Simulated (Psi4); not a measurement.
# C2H5BO (SMILES B1CCO1), step by step

Aim: a series of 15 runs (B3LYP-D3(BJ)/def2-SVP, UB3LYP-D3(BJ)/def2-SVP) of C2H5BO and its partners. 

The results are computed with Psi4 1.11.

### 1 The structure to begin with

C2H5BO: 9 atoms, total charge 0, spin state singlet. As SMILES, `B1CCO1`. The coordinates come from a PBE0-D4/def2-TZVP relaxation.

Bond lengths: B1–C2 1.580 Å, C2–C3 1.533 Å, B1–O4 1.364 Å, C3–O4 1.455 Å, B1–H5 1.195 Å, C2–H6 1.091 Å, C2–H7 1.091 Å, C3–H8 1.092 Å, C3–H9 1.092 Å. Some angles: B1–C2–C3 80.2°, C2–B1–O4 95.4°, C2–C3–O4 93.7°, B1–O4–C3 90.7°, B1–C2–H6 117.4°, B1–C2–H7 117.4°, C3–C2–H6 115.4°, C3–C2–H7 115.4°, C2–B1–H5 139.9°, O4–B1–H5 124.7°.

### 2 The energy at B3LYP-D3(BJ)/def2-SVP (density fitting) (run 1)

c2h5bo.dat reads:

```
memory 1.6 GB

molecule system {
  B
  C 1 R2
  C 2 R3 1 A3
  O 1 R4 2 A4 3 D4
  H 1 R5 4 A5 3 D5
  H 2 R6 3 A6 4 D6
  H 2 R7 6 A7 3 D7
  H 3 R8 4 A8 1 D8
  H 3 R9 8 A9 4 D9

  R2 = 1.57955
  R3 = 1.533487
  A3 = 80.22953
  R4 = 1.364328
  A4 = 95.36611
  D4 = -0.0042
  R5 = 1.194535
  A5 = 124.69958
  D5 = 179.99949
  R6 = 1.090572
  A6 = 115.35161
  D6 = 115.79146
  R7 = 1.090569
  A7 = 108.91327
  D7 = -131.55122
  R8 = 1.091686
  A8 = 110.00824
  D8 = 119.49704
  R9 = 1.091656
  A9 = 109.73313
  D9 = -121.16601
  symmetry c1
}

set globals {
  basis def2-SVP
}

e_tot, wfn = energy('b3lyp-d3bj2b', return_wfn=True)
```

Command:

```sh
psi4 -i c2h5bo.dat -o c2h5bo.out -n 1
```

c2h5bo.out, cut to the lines that bear on the results:

```text
[...]
  Running in c1 symmetry.
[...]
  Nuclear repulsion =  111.712988073392765
[...]
  Multiplicity = 1
[...]
  Nalpha       = 15
  Nbeta        = 15
[...]
    Number of basis functions: 81
[...]
   @DF-RKS iter   1:  -178.90485159173318   -1.55135e-01   9.00448e-03 DIIS/ADIIS
[...]
   @DF-RKS iter   9:  -179.18197057214553   -1.76024e-08   1.54645e-07 DIIS
[...]
    Orbital Energies [Eh]
    ---------------------
    Doubly Occupied:
       1A    -19.147420     2A    -10.246373     3A    -10.171575
       4A     -6.776013     5A     -1.037489     6A     -0.734234
       7A     -0.628907     8A     -0.491765     9A     -0.491550
      10A     -0.473936    11A     -0.406953    12A     -0.382292
      13A     -0.331174    14A     -0.323617    15A     -0.295910
[...]
  @DF-RKS Final Energy:  -179.18197057214553
   => Energetics <=
    Nuclear Repulsion Energy =            111.7129880733927649
    One-Electron Energy =                -463.1294656266934453
    Two-Electron Energy =                 192.7834173118089325
    DFT Exchange-Correlation Energy =     -20.5401092664992895
    Empirical Dispersion Energy =          -0.0088010641544962
    VV10 Nonlocal Energy =                  0.0000000000000000
    Total Energy =                       -179.1819705721455307
[...]
 Multipole Moments:
 ------------------------------------------------------------------------------------
     Multipole            Electronic (a.u.)      Nuclear  (a.u.)        Total (a.u.)
 ------------------------------------------------------------------------------------
 L = 1.  Multiply by 2.5417464519 to convert [e a0] to [Debye]
 Dipole X            :          0.0001325           -0.0001978           -0.0000653
 Dipole Y            :         -0.3851538            0.4231286            0.0379748
 Dipole Z            :         -2.7941649            3.4923820            0.6982172
 Magnitude           :                                                    0.6992491
[...]
```

Wall time 9.6 s (1 thread of Intel Xeon Platinum 8259CL at 2.50GHz (Skylake/Cascade Lake), shared host); peak memory 0.66 GiB.

### 3 The distorted shape: the energy at B3LYP-D3(BJ)/def2-SVP (density fitting) (run 2)

input.inp reads:

```
memory 1.6 GB

molecule {
  0 1
  B     -0.84423326     0.70363385    -2.34436588
  C      0.87277190     1.29946450     0.02346095
  C     -0.26975651    -1.22634344     0.86760161
  O     -1.75545919    -1.52662092    -1.42633693
  H     -1.31713911     1.46038035    -4.04306904
  H      0.36311276     2.92840842     1.17846156
  H      2.91405406     1.29398429    -0.25999797
  H     -1.51508603    -1.15396693     2.51071848
  H      1.05153999    -2.79840660     1.06375518
  units bohr
  symmetry c1
}


energy_value, wavefunction = energy("b3lyp-d3bj/def2-SVP", return_wfn=True)
print_variables()
```

Command:

```sh
psi4 -i input.inp -o input.out -n 1
```

input.out, cut to the lines that bear on the results:

```text
[...]
  Running in c1 symmetry.
[...]
  Nuclear repulsion =  112.408479604477094
[...]
  Multiplicity = 1
[...]
  Nalpha       = 15
  Nbeta        = 15
[...]
    Number of basis functions: 81
[...]
   @DF-RKS iter   1:  -178.88805091154606   -1.29930e-01   8.87803e-03 DIIS/ADIIS
[...]
   @DF-RKS iter   9:  -179.16072408105623   -1.71230e-08   1.42623e-07 DIIS
[...]
    Orbital Energies [Eh]
    ---------------------
    Doubly Occupied:
       1A    -19.144145     2A    -10.243543     3A    -10.168222
       4A     -6.760227     5A     -1.033689     6A     -0.731179
       7A     -0.627078     8A     -0.488868     9A     -0.488630
      10A     -0.484204    11A     -0.421849    12A     -0.379745
      13A     -0.329295    14A     -0.320769    15A     -0.296767
[...]
  @DF-RKS Final Energy:  -179.16072408105623
   => Energetics <=
    Nuclear Repulsion Energy =            112.4084796044770940
    One-Electron Energy =                -464.4870335475565071
    Two-Electron Energy =                 193.5131576796676427
    DFT Exchange-Correlation Energy =     -20.5864483812212811
    Empirical Dispersion Energy =          -0.0088794364231326
    VV10 Nonlocal Energy =                  0.0000000000000000
    Total Energy =                       -179.1607240810562303
[...]
 Multipole Moments:
 ------------------------------------------------------------------------------------
     Multipole            Electronic (a.u.)      Nuclear  (a.u.)        Total (a.u.)
 ------------------------------------------------------------------------------------
 L = 1.  Multiply by 2.5417464519 to convert [e a0] to [Debye]
 Dipole X            :         -1.7862336            2.1745503            0.3883167
 Dipole Y            :         -0.7869640            0.9954306            0.2084666
 Dipole Z            :         -2.2737115            2.7256037            0.4518922
 Magnitude           :                                                    0.6312327
[...]
```

It took 9.6 s on 1 thread of Intel Xeon Platinum 8259CL at 2.50GHz (Skylake/Cascade Lake), shared host; peak memory 0.65 GiB.

Runs 3 to 4 aren't shown in full; the table further down has their settings and results.

### 4 The distorted shape: the energy at UB3LYP-D3(BJ)/def2-SVP (density fitting) (run 5)

job.dat reads:

```
memory 1600 mb

molecule m {
  0 1
  B     -0.59390124     0.30305160    -1.44516049
  C      1.12310392     0.89888225     0.92266634
  C     -0.01942449    -1.62692569     1.76680700
  O     -1.50512717    -1.92720317    -0.52713154
  H     -1.31713911     1.46038035    -4.04306904
  H      0.61344478     2.52782617     2.07766695
  H      3.16438608     0.89340204     0.63920742
  H     -1.26475401    -1.55454918     3.40992386
  H      1.30187201    -3.19898886     1.96296057
  units au
  symmetry c1
}

set basis def2-SVP
set reference uks
set guess_mix true

set reference uhf
set stability_analysis follow
set max_attempts 5
energy('scf')
set reference uks
set stability_analysis none
set guess read
set guess_mix false

result, w = energy('b3lyp-d3bj2b', return_wfn=True)
print_variables()
```

Command:

```sh
psi4 job.dat job.out -n 1
```

job.out, cut to the lines that bear on the results:

```text
[...]
  Running in c1 symmetry.
[...]
  Nuclear repulsion =  110.683810745880194
[...]
  Multiplicity = 1
[...]
  Nalpha       = 15
  Nbeta        = 15
[...]
    Number of basis functions: 81
[...]
   @DF-UHF iter   1:  -177.93558062615514   -5.61910e-01   5.10608e-03 DIIS/ADIIS
[...]
   @DF-UKS iter   7:  -179.15113752138282   -3.10332e-08   3.41203e-07 DIIS
[...]
   @S^2 Observed:                3.552713679E-15
[...]
    Orbital Energies [Eh]
    ---------------------
    Alpha Occupied:
       1A    -19.157171     2A    -10.254144     3A    -10.181294
       4A     -6.807005     5A     -1.047412     6A     -0.742589
       7A     -0.635802     8A     -0.500122     9A     -0.498993
      10A     -0.473685    11A     -0.389397    12A     -0.382066
      13A     -0.336393    14A     -0.331671    15A     -0.286945
    Alpha Virtual:
      16A     -0.009359    17A      0.054095    18A      0.072755
      19A      0.083008    20A      0.085529    21A      0.112038
      22A      0.166650    23A      0.191138    24A      0.199765
      25A      0.214773    26A      0.323516    27A      0.333654
[...]
  @DF-UKS Final Energy:  -179.15113752138282
   => Energetics <=
    Nuclear Repulsion Energy =            110.6838107458801943
    One-Electron Energy =                -460.8853729114953808
    Two-Electron Energy =                 191.5315982777047168
    DFT Exchange-Correlation Energy =     -20.4721076504840944
    Empirical Dispersion Energy =          -0.0090659829882190
    VV10 Nonlocal Energy =                  0.0000000000000000
    Total Energy =                       -179.1511375213828217
[...]
 Multipole Moments:
 ------------------------------------------------------------------------------------
     Multipole            Electronic (a.u.)      Nuclear  (a.u.)        Total (a.u.)
 ------------------------------------------------------------------------------------
 L = 1.  Multiply by 2.5417464519 to convert [e a0] to [Debye]
 Dipole X            :         -1.5752686            2.0592696            0.4840010
 Dipole Y            :         -1.1127865            1.1799032            0.0671168
 Dipole Z            :         -1.5293075            2.3115094            0.7822020
 Magnitude           :                                                    0.9222806
[...]
```

Wall time 14 s (1 thread of Intel Xeon Platinum 8259CL at 2.50GHz (Skylake/Cascade Lake), shared host); peak memory 0.64 GiB.

Runs 6 to 14 aren't shown in full; the table further down has their settings and results.

[end of part 1 of 2]
